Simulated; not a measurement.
# LiBiSe2 (I-III-VI2 or I-V-VI2 ordering on rocksalt lattice): optics runs under varied settings, part 2 of 2

Aim: run 4 optics inputs for LiBiSe2 (I-III-VI2 or I-V-VI2 ordering on rocksalt lattice) as typed, and read from each log whether it ends well.

Plane waves, PAW; the settings change from run to run, as each input shows; no spin-orbit coupling unless a run is so named. Earlier steps stand in the parts before.

### Step 4. Input 3

Input file input.yaml:

```yaml
crystal:
  lattice:
    - [2.0599089233, 1.1892889714, 6.6134011388]
    - [-2.0599089233, 1.1892889714, 6.6134011388]
    - [0.0, -2.3785779428, 6.6134011388]
  atoms:
    - { symbol: Li, position: [1.0, 0.0, 0.0] }
    - { symbol: Bi, position: [0.5, 0.5, 0.5] }
    - { symbol: Se, position: [0.2543314319, 0.2543314319, 0.2543314319] }
    - { symbol: Se, position: [0.7456685681, 0.7456685681, 0.7456685681] }
kpoints:
  mp_grid: { grid: [4, 4, 4] }
hamiltonian:
  xc: pbe
scf:
  occupations: { method: fixed }
output:
  optics:
    e_range: [2, 20]
    de: 0.2
    sigma: 0.03
    scissors: 2.5
    scheme: fermi_dirac
    bands: scf
```

On the command line:

```bash
$ dft run input.yaml --threads 4 --pin off --max-ram 3686MiB --backend cpu --events-out ev --progress --plain --runs-dir out
```

Output:

```text
Warning: RAYON_NUM_THREADS=4 ignored (pool sized by the plan → 4); use --threads N
basis.fft_grid_basis auto: the FFT boxes are laid along the combinations [[1, 0, -1], [0, 1, -1], [0, 0, 1]] of the cell's own vectors, 4.120, 4.120 and 7.028 Å long. The dense box has 30×30×48 points. Along the cell's own vectors, as sized, it would have 48×48×48, 2.56 times as many. Of the 12 symmetry operations that the crystal satisfies within crystal.symmetry.tolerance (time reversal apart; of a slab, those that keep its plane) the dense box along the cell's own vectors carries 12, and the one as laid loses 8 of those. basis.fft_grid_basis: typed keeps the cell's own vectors: state it where this run's energies or levels are differenced outside the engine with another run's, or held beside a run that keeps those vectors.
Engine: dft, aarch64-unknown-linux-gnu
Pseudopotentials: kind: paw
Pseudopotential: Li, paw, valence charge 3, recommended cutoff 420 eV (normal), Li.paw
Pseudopotential: Bi, paw, valence charge 15, recommended cutoff 420 eV (normal), Bi.paw
Pseudopotential: Se, paw, valence charge 16, recommended cutoff 420 eV (normal), Se.paw
Functional definition: PBE
  parameter kappa = 0.804
  parameter beta = 0.06672455060314922
  exchange = pbe_x(kappa = kappa, mu = beta*pi^2/3)
  correlation = pbe_c(beta = beta)
Crystal: 4 atoms, lattice volume = 97.210 Å³
Basis set: ecut = 420 eV, 1889 PW (Γ), FFT grids on a1−a3, a2−a3, a3
Bands: 30, of which v1, the nominal top of the filled ones, is band 25 counted from 1 (24 counted from 0)
Symmetry: 12 space group operations
Space group: R-3m (ITA 166), of the structure as read, at distance tolerance 4.6e-5 Å
k-points: 13 of 64
Non-local potential: Li, projectors of the file, l = 0: 3, l = 1: 2, l = 2: 1
Non-local potential: Bi, projectors of the file, l = 0: 2, l = 1: 2, l = 2: 2, l = 3: 2
Non-local potential: Se, projectors of the file, l = 0: 2, l = 1: 2, l = 2: 3, l = 3: 1
PAW form: soft (Blöchl's): semilocal exchange-correlation on the pseudo side does not see the compensation charge
PAW one-centre angular grid: Li, 110 points (default); XC on 64 Gauss nodes
PAW one-centre angular grid: Bi, 590 points (default); XC on 64 Gauss nodes
PAW one-centre angular grid: Se, 590 points (default); XC on 64 Gauss nodes
Initial density: superposition of atomic densities (neutral atoms: chi_scale 0, normalization atom), corrected by the library's trained network
Initial wavefunctions: pseudopotential atomic-orbital guess
Functional: x = pbe(κ = 0.804, μ = 0.2195149727645171), c = pbe(β = 0.06672455060314922)
SCF iter   1: F=—  HF=-23542.277671 eV  |F-HF|=—  |Δ(HF+E_count)|=         —  Δρ=9.32e-4  dr2=2.52e-3  ethr=1.77e-3  ⟨swp⟩=4.2  Hψ=1345  notcnv=0  defer=32
preconditioner: auto → Resta (q_TF=auto, 2.442 Å⁻¹)  ε∞=3.9  [insulator: Δε(μ)=1.045 eV  Ē_g=9.365 eV  n_scr=28 (ndim 8)  ℏωp=16.0 eV  f_vac=0.003  ε∞_Penn≈3.9]
SCF iter   2: F=—  HF=-23542.275941 eV  |F-HF|=—  |Δ(HF+E_count)|=   1.73e-3  Δρ=4.46e-4  dr2=3.11e-4  ethr=5.05e-6  ⟨swp⟩=2.8  Hψ=825  notcnv=0  defer=36
SCF iter   3: F=—  HF=-23542.275966 eV  |F-HF|=—  |Δ(HF+E_count)|=   2.54e-5  Δρ=1.55e-4  dr2=2.42e-5  ethr=6.22e-7  ⟨swp⟩=2.5  Hψ=715  notcnv=0  defer=36
SCF iter   4: F=—  HF=-23542.275975 eV  |F-HF|=—  |Δ(HF+E_count)|=   8.89e-6  Δρ=6.97e-5  dr2=4.80e-6  ethr=4.85e-8  ⟨swp⟩=2.0  Hψ=702  notcnv=0  defer=22
SCF iter   5: F=—  HF=-23542.275993 eV  |F-HF|=—  |Δ(HF+E_count)|=   1.77e-5  Δρ=1.92e-5  dr2=5.50e-7  ethr=9.60e-9  ⟨swp⟩=2.0  Hψ=544  notcnv=0  defer=15
SCF iter   6: F=—  HF=-23542.275993 eV  |F-HF|=—  |Δ(HF+E_count)|=   2.32e-7  Δρ=6.77e-6  dr2=5.29e-8  ethr=1.10e-9  ⟨swp⟩=2.0  Hψ=476  notcnv=0  defer=15
SCF iter   7: F=—  HF=-23542.275993 eV  |F-HF|=—  |Δ(HF+E_count)|=   5.83e-8  Δρ=1.97e-6  dr2=4.17e-9  ethr=1.06e-10  ⟨swp⟩=2.0  Hψ=695  notcnv=0  defer=15
SCF iter   8: F=—  HF=-23542.275993 eV  |F-HF|=—  |Δ(HF+E_count)|=   5.18e-9  Δρ=3.61e-7  dr2=1.03e-10  ethr=8.34e-12  ⟨swp⟩=2.0  Hψ=542  notcnv=0  defer=15
SCF iter   9: F=-23542.275993 eV  HF=-23542.275993 eV  |F-HF|=3.64e-12  |Δ(HF+E_count)|=  1.49e-10  Δρ=6.64e-8  dr2=3.77e-12  ethr=1.00e-12  ⟨swp⟩=9.3  Hψ=1789  notcnv=0
SCF 1 converged in 9 iterations: F = -23542.275993 eV  dr2 = 3.77e-12
Optics k sum: 0 of 13 k-points
[...]
NSCF: frozen V_eff on 1 k-points
NSCF: frozen V_eff on 1 k-points
NSCF: frozen V_eff on 1 k-points
SCF converged after 9 iterations
Free energy (F): -23542.275993 eV
Harris-Foulkes:  -23542.275993 eV  (|F-HF|=3.64e-12)
Internal energy: -23542.275993 eV  (E = F + TS)
E sigma→0 (E₀):  -23542.275993 eV
Fermi energy:    7.623760 eV
--- Per-component energies (eV) ---
  E_band       = -969.119492
  E_kinetic    = 560.106789
  E_local      = -6775.734986  (includes V_loc(G=0)·N_el)
  E_nonlocal   = -663.057961
  E_hartree    = 3062.883925
  E_xc         = -371.993743
  E_vxc        = -356.220852  (∫ρ·V_xc dr)
  E_paw        = -14505.869926  (= ΣΔE_a)
  E_vpaw       = 140.021235  (= ΣTr[D̂ρ^β])
  E_aug_tail   = -0.001531  (compensation charges beyond the density's cutoff)
  E_ewald      = -4848.608559
  E_smearing   = -0.000000  (= −TS)
  E_closure    = -0.000000  (closes the sum)
  Σ components = -23542.275993   (vs F -23542.275993, Δ=0.00e0)
--- Band table (eV; the first three rows and the last of 13) ---
  k-point 0: bands = ["-39.1305", "-39.1305", "-39.1273", "-39.1273", "-39.1271", "-39.1271", "-39.1098", "-39.1098", "-39.1098", "-39.1098", "-38.2888", "-15.2278", "-15.2278", "-15.2275", "-15.2128", "-15.2128", "-6.1594", "-4.4562", "-1.4104", "5.8819", "6.3638", "6.3638", "6.3997", "6.7325", "6.7325", "9.0029", "9.8442", "9.8442", "13.3327", "14.8989"]
  k-point 1: bands = ["-39.1305", "-39.1304", "-39.1273", "-39.1273", "-39.1272", "-39.1271", "-39.1098", "-39.1098", "-39.1097", "-39.1097", "-38.2885", "-15.2359", "-15.2219", "-15.2175", "-15.2162", "-15.2110", "-5.6256", "-4.2697", "-1.7589", "3.9429", "4.6907", "5.5431", "6.3384", "6.4761", "7.1756", "9.7349", "10.5228", "10.7265", "13.2083", "14.1065"]
  k-point 2: bands = ["-39.1304", "-39.1304", "-39.1274", "-39.1273", "-39.1273", "-39.1272", "-39.1098", "-39.1098", "-39.1096", "-39.1096", "-38.2883", "-15.2463", "-15.2269", "-15.2180", "-15.2069", "-15.1984", "-4.5292", "-4.3863", "-2.5127", "3.1911", "4.3636", "5.0101", "5.2118", "6.1886", "6.5993", "9.5972", "11.1684", "11.5133", "12.8468", "14.7305"]
  k-point 12: bands = ["-39.1305", "-39.1305", "-39.1273", "-39.1273", "-39.1272", "-39.1272", "-39.1098", "-39.1098", "-39.1098", "-39.1098", "-38.2888", "-15.2278", "-15.2278", "-15.2274", "-15.2128", "-15.2128", "-6.0247", "-4.7782", "-1.0424", "4.8877", "6.2089", "6.2089", "6.8869", "6.8869", "7.6238", "8.6720", "10.0117", "10.0117", "12.6961", "14.2415"]
```

Run time: 13 s. Hardware: 4 threads of Arm Neoverse V1, shared host; peak memory 0.74 GiB.

From the head of optics.tsv:

```
# eps_inf(xx yy zz) = 8.230079 8.230079 7.729612
# eps_inf_bands = summed_by_request
# eps_inf_summed_bands(xx yy zz) = 8.230079 8.230079 7.729612
# eps2_relative_error = 0.0065
# eps_inf_relative_error = 0.0037
# f_sum_n_eff(xx yy zz) = 13.767791 13.767791 13.495819 of n_electrons = 50.000000
# n_bands = 30
# valid_up_to_ev = 8.299525
# least_direct_gap_ev = 1.048254e0 at k(fractional) = -0.500000 -0.500000 -0.500000, k_point = 12, channel = 0, bands = 24 25 (counted from 0)
```

The dielectric function from optics.tsv (yy equals xx), one row in 2 (narrow peaks fall between the rows), cut at 8.2 eV, above which the bands summed leave lines out:

```
E (eV)  ε₂ xx  ε₂ zz   ε₁ xx   ε₁ zz
  3.00   0.00   0.00   11.08   10.22
  3.40   0.00   0.00   12.48   11.52
  3.80   0.07   0.81   14.83   13.21
  4.20   0.74   1.35   19.72   15.79
  4.60   7.75   2.85   24.95   18.70
  5.00  28.08  15.57   24.07   24.65
  5.40  32.62  32.26   16.22   29.68
  5.80  29.39  30.18   -8.32    2.00
  6.20  16.39  24.19   -9.89  -11.88
  6.60  13.95  15.28  -11.27  -10.59
  7.00   7.44   9.82  -11.81  -10.52
  7.40   3.43   6.44   -8.10  -10.09
  7.80   2.07   2.96   -5.54   -7.24
  8.20   1.68   2.80   -2.41   -3.63
```

Tallest peaks of ε₂ in the range shown (mean of the periodic axes): 38.0 at 5.60 eV.

### Step 5. Input 4

input.yaml: that of step 4 with these lines changed.

```diff
@@ -11,5 +11,5 @@
 kpoints:
-  mp_grid: { grid: [4, 4, 4] }
+  mp_grid: { grid: [6, 6, 6] }
 hamiltonian:
-  xc: pbe
+  xc: r2scan
 scf:
@@ -18,7 +18,12 @@
   optics:
-    e_range: [2, 20]
+    e_range: [0, 15]
     de: 0.2
-    sigma: 0.03
-    scissors: 2.5
+    sigma: 0.15
+    scissors: 0.3
     scheme: fermi_dirac
-    bands: scf
+    bands: { spectra_wanted_up_to: 15 }
+    kdotp_interpolation: "off"
+  write_density: true
+  write_potential: true
+  elf: true
+  volumetric_format: npy
```

On the command line:

```bash
$ dft run input.yaml --threads 4 --pin off --max-ram 3686MiB --backend cpu --events-out ev --progress --plain --runs-dir out
```

Output:

```text
Warning: RAYON_NUM_THREADS=4 ignored (pool sized by the plan → 4); use --threads N
basis.fft_grid_basis auto: the FFT boxes are laid along the combinations [[1, -1, 0], [0, 1, 0], [0, -1, 1]] of the cell's own vectors, 4.120, 7.028 and 4.120 Å long. The dense box has 32×54×32 points. Along the cell's own vectors, as sized, it would have 54×54×54, 2.85 times as many. Of the 12 symmetry operations that the crystal satisfies within crystal.symmetry.tolerance (time reversal apart; of a slab, those that keep its plane) the dense box along the cell's own vectors carries 12, and the one as laid loses 8 of those. basis.fft_grid_basis: typed keeps the cell's own vectors: state it where this run's energies or levels are differenced outside the engine with another run's, or held beside a run that keeps those vectors. Those combinations have planes normal to reciprocal vector 3, as the cell's own vectors have. Each planar average written beside output.write_density, output.write_potential has a row for each plane of the box: 32. The volumetric files lie along those combinations, not along the cell's own vectors: a cube or XSF file states them, and fields.json those of NumPy files.
[... 2 set-up lines as earlier in the session ...]
Pseudopotential: Li, paw, valence charge 3, recommended cutoff 500 eV (meta_gga), Li.paw
Pseudopotential: Bi, paw, valence charge 15, recommended cutoff 500 eV (meta_gga), Bi.paw
Pseudopotential: Se, paw, valence charge 16, recommended cutoff 500 eV (meta_gga), Se.paw
Functional definition: r2SCAN
  parameter k0 = 0.174
  parameter k1 = 0.065
  parameter a1 = 4.9479
  exchange = r2scan_x(k0 = k0, k1 = k1, a1 = a1)
  correlation = r2scan_c
Crystal: 4 atoms, lattice volume = 97.210 Å³
Basis set: ecut = 500 eV, 2467 PW (Γ), FFT grids on a1−a2, a2, −a2+a3, exchange–correlation on 128×216×128 points (64 copies of the dense FFT grid, shifted against one another)
Bands: 30, of which v1, the nominal top of the filled ones, is band 25 counted from 1 (24 counted from 0)
[... 2 set-up lines as earlier in the session ...]
k-points: 32 of 216
[... 4 set-up lines as earlier in the session ...]
PAW frozen core: Bi, regenerated for the run's functional (the file was generated under x = pbe(κ = 0.804, μ = 0.2195149727645171), c = pbe(β = 0.06672455060314922))
PAW frozen core: Se, regenerated for the run's functional (the file was generated under x = pbe(κ = 0.804, μ = 0.2195149727645171), c = pbe(β = 0.06672455060314922))
PAW one-centre angular grid: Li, 302 points (default); XC on 327 of its mesh's 2665 points in the sphere
PAW one-centre angular grid: Bi, 590 points (default); XC on 160 Gauss nodes
PAW one-centre angular grid: Se, 590 points (default); XC on 160 Gauss nodes
[... 2 set-up lines as earlier in the session ...]
Functional: x = r2scan, c = r2scan; τ floored in thin density (d = 2e-4 eV/Å³)
SCF iter   1: F=—  HF=-23575.697733 eV  |F-HF|=—  |Δ(HF+E_count)|=         —  Δρ=4.61e-3  dr2=4.33e-2  dr2_τ=9.53e-3  ethr=1.77e-3  ⟨swp⟩=4.5  Hψ=3539  notcnv=0  defer=81
preconditioner: auto → Resta (q_TF=auto, 2.442 Å⁻¹)  ε∞=3.5  [insulator: Δε(μ)=1.417 eV  Ē_g=10.014 eV  n_scr=28 (ndim 8)  ℏωp=16.0 eV  f_vac=0.003  ε∞_Penn≈3.5]
SCF iter   2: F=—  HF=-23575.715537 eV  |F-HF|=—  |Δ(HF+E_count)|=   1.78e-2  Δρ=2.16e-3  dr2=5.51e-3  dr2_τ=3.02e-4  ethr=8.65e-5  ⟨swp⟩=2.3  Hψ=1581  notcnv=0  defer=89
SCF iter   3: F=—  HF=-23575.715780 eV  |F-HF|=—  |Δ(HF+E_count)|=   2.43e-4  Δρ=8.63e-4  dr2=9.09e-4  dr2_τ=1.72e-5  ethr=1.10e-5  ⟨swp⟩=2.9  Hψ=1700  notcnv=0  defer=92
SCF iter   4: F=—  HF=-23575.715899 eV  |F-HF|=—  |Δ(HF+E_count)|=   1.19e-4  Δρ=2.38e-4  dr2=5.07e-5  dr2_τ=1.74e-6  ethr=1.82e-6  ⟨swp⟩=2.0  Hψ=1268  notcnv=0  defer=92
SCF iter   5: F=—  HF=-23575.715915 eV  |F-HF|=—  |Δ(HF+E_count)|=   1.56e-5  Δρ=5.58e-5  dr2=3.73e-6  dr2_τ=7.54e-8  ethr=1.01e-7  ⟨swp⟩=2.5  Hψ=1789  notcnv=0  defer=59
SCF iter   6: F=—  HF=-23575.715923 eV  |F-HF|=—  |Δ(HF+E_count)|=   8.09e-6  Δρ=9.98e-6  dr2=1.16e-7  dr2_τ=1.71e-9  ethr=7.46e-9  ⟨swp⟩=2.0  Hψ=1408  notcnv=0  defer=49
SCF iter   7: F=—  HF=-23575.715923 eV  |F-HF|=—  |Δ(HF+E_count)|=   4.42e-8  Δρ=3.20e-6  dr2=1.36e-8  dr2_τ=1.93e-10  ethr=2.32e-10  ⟨swp⟩=2.0  Hψ=1728  notcnv=0  defer=49
SCF iter   8: F=—  HF=-23575.715923 eV  |F-HF|=—  |Δ(HF+E_count)|=   2.07e-9  Δρ=7.78e-7  dr2=1.01e-9  dr2_τ=2.24e-11  ethr=2.71e-11  ⟨swp⟩=2.0  Hψ=1376  notcnv=0  defer=49
SCF iter   9: F=—  HF=-23575.715923 eV  |F-HF|=—  |Δ(HF+E_count)|=  4.44e-10  Δρ=1.78e-7  dr2=3.48e-11  dr2_τ=7.44e-13  ethr=2.01e-12  ⟨swp⟩=2.0  Hψ=1390  notcnv=0  defer=49
SCF iter  10: F=-23575.715923 eV  HF=-23575.715923 eV  |F-HF|=0.00e0  |Δ(HF+E_count)|=  2.18e-11  Δρ=3.19e-8  dr2=1.31e-12  dr2_τ=1.44e-14  ethr=1.00e-12  ⟨swp⟩=9.6  Hψ=3823  notcnv=0
SCF 1 converged in 10 iterations: F = -23575.715923 eV  dr2 = 1.31e-12
NSCF: frozen V_eff on 32 k-points
NSCF: frozen V_eff on 1 k-points
NSCF: frozen V_eff on 1 k-points
NSCF: frozen V_eff on 1 k-points
SCF converged after 10 iterations
Free energy (F): -23575.715923 eV
Harris-Foulkes:  -23575.715923 eV  (|F-HF|=0.00e0)
Internal energy: -23575.715923 eV  (E = F + TS)
E sigma→0 (E₀):  -23575.715923 eV
Fermi energy:    7.472398 eV
--- Per-component energies (eV) ---
  E_band       = -1008.778784
  E_kinetic    = 559.627231
  E_local      = -6780.109820  (includes V_loc(G=0)·N_el)
  E_nonlocal   = -660.945215
  E_hartree    = 3066.115341
  E_xc         = -349.662001
  E_vxc        = -384.951299  (∫ρ·V_xc dr)
  E_paw        = -14559.478101  (= ΣΔE_a)
  E_vpaw       = 103.301111  (= ΣTr[D̂ρ^β])
  E_aug_tail   = -0.000805  (compensation charges beyond the density's cutoff)
  E_vtau       = 22.069317  (kinetic-family band-sum trace: ∫τ·v_τ [+ j·A + Jᵃ·Aᵃ] dr)
  E_ewald      = -4848.608559
  E_core_change = -2.653993  (= ΣΔE_core)
  E_smearing   = -0.000000  (= −TS)
  E_closure    = 0.000000  (closes the sum)
  Σ components = -23575.715923   (vs F -23575.715923, Δ=0.00e0)
--- Band table (eV; the first three rows and the last of 32) ---
  k-point 0: bands = ["-40.0904", "-40.0904", "-40.0902", "-40.0902", "-40.0902", "-40.0901", "-40.0792", "-40.0792", "-40.0791", "-40.0791", "-39.9278", "-16.2456", "-16.2456", "-16.2399", "-16.2263", "-16.2263", "-6.8896", "-5.1267", "-1.8153", "5.7511", "6.0640", "6.0640", "6.1481", "6.4398", "6.4398", "9.1395", "9.8669", "9.8669", "13.8931", "15.2220"]
  k-point 1: bands = ["-40.0905", "-40.0904", "-40.0904", "-40.0902", "-40.0901", "-40.0901", "-40.0792", "-40.0792", "-40.0791", "-40.0791", "-39.9275", "-16.2490", "-16.2386", "-16.2356", "-16.2308", "-16.2271", "-6.6358", "-5.0237", "-1.9607", "4.2448", "5.0489", "5.5845", "6.2804", "6.3354", "7.1576", "9.5470", "10.2899", "10.3757", "13.9402", "14.5516"]
  k-point 2: bands = ["-40.0909", "-40.0904", "-40.0904", "-40.0902", "-40.0901", "-40.0900", "-40.0793", "-40.0792", "-40.0790", "-40.0790", "-39.9269", "-16.2589", "-16.2389", "-16.2311", "-16.2249", "-16.2223", "-5.9388", "-4.8586", "-2.5153", "3.2133", "4.0307", "4.9423", "5.7181", "6.0446", "6.6614", "9.9447", "11.0140", "11.0320", "13.3147", "15.0022"]
  k-point 31: bands = ["-40.0903", "-40.0903", "-40.0903", "-40.0903", "-40.0901", "-40.0901", "-40.0792", "-40.0792", "-40.0792", "-40.0792", "-39.9278", "-16.2456", "-16.2456", "-16.2398", "-16.2263", "-16.2263", "-6.7457", "-5.4645", "-1.4147", "4.5893", "5.9021", "5.9021", "6.6057", "6.6057", "7.4724", "8.8596", "10.0185", "10.0185", "13.1109", "14.6747"]
```

It took 19 s on 4 threads of Arm Neoverse V1, shared host; peak memory 0.83 GiB.

optics.tsv begins:

```
# eps_inf(xx yy zz) = 12.006612 12.006612 10.692263
# eps_inf_bands = all
# eps_inf_summed_bands(xx yy zz) = 11.948994 11.948994 10.635092
# eps_inf_completed(xx yy zz) = 12.006612 12.006612 10.692263
# eps_inf_relative_error = 0.0520
# f_sum_n_eff(xx yy zz) = 26.978235 26.978235 26.877604 of n_electrons = 50.000000
# n_bands = 61
# n_bands_set_by = photon_energy
# valid_up_to_ev = 23.946656
# least_direct_gap_ev = 1.387206e0 at k(fractional) = -0.500000 -0.500000 -0.500000, k_point = 31, channel = 0, bands = 24 25 (counted from 0)
```

The dielectric function from optics.tsv (yy equals xx), one row in 5 (narrow peaks fall between the rows):

```csv
E (eV),ε₂ xx,ε₂ zz,ε₁ xx,ε₁ zz
0.80,0.00,0.01,12.50,11.07
1.80,0.12,0.63,15.94,13.09
2.80,11.35,4.28,24.77,20.33
3.80,28.95,28.30,-2.19,14.03
4.80,11.22,13.40,-7.24,-8.17
5.80,3.37,4.56,-5.43,-6.84
6.80,3.52,2.60,-0.21,-2.39
7.80,2.39,2.43,0.75,0.83
8.80,4.16,4.45,-1.43,-0.07
9.80,3.40,3.30,-1.85,-2.24
10.80,1.67,1.93,-1.67,-1.56
11.80,1.39,1.71,-1.03,-1.19
12.80,1.08,1.07,-0.75,-0.76
13.80,1.08,1.03,-0.66,-0.48
14.80,0.78,0.64,-0.54,-0.45
```

Tallest peaks of ε₂ (mean of the periodic axes): 29.4 at 3.60 eV, 4.6 at 8.60 eV.

### Step 6. Summary

What follows sums up all 2 parts.

```tsv
input	settings	ended	result	fault	time
1	PBEsol, 1×1×1, gaussian width 0.4 eV, scissors 0 eV	converged	ε∞ 19.45 (xx, yy), 17.93 (zz); tallest peak of ε₂: 37.5 at 2.60 eV	the mesh is a single k point	14 s
2	PBE, 4×4×4, fermi-dirac width 0.4 eV, scissors 1.5 eV	converged	ε∞ 10.59 (xx, yy), 9.97 (zz); tallest peak of ε₂: 23.0 at 4.60 eV		28 s
3	PBE, 4×4×4, fermi-dirac width 0.03 eV, scissors 2.5 eV	converged	ε∞ 8.23 (xx, yy), 7.73 (zz); tallest peak of ε₂: 38.0 at 5.60 eV (complete to 8.2 eV)		13 s
4	r2SCAN, 6×6×6, fermi-dirac width 0.15 eV, scissors 0.3 eV	converged	ε∞ 12.01 (xx, yy), 10.69 (zz); tallest peak of ε₂: 29.4 at 3.60 eV		19 s
```

4 converged. Among the runs without a faulty setting ε∞ spans 8.06 (PBE, scissors 2.5 eV) to 11.57 (r2SCAN, scissors 0.3 eV); meshes, bands summed and other settings differ too, as the inputs show. These numbers test the settings; they aren't properties of the solid.
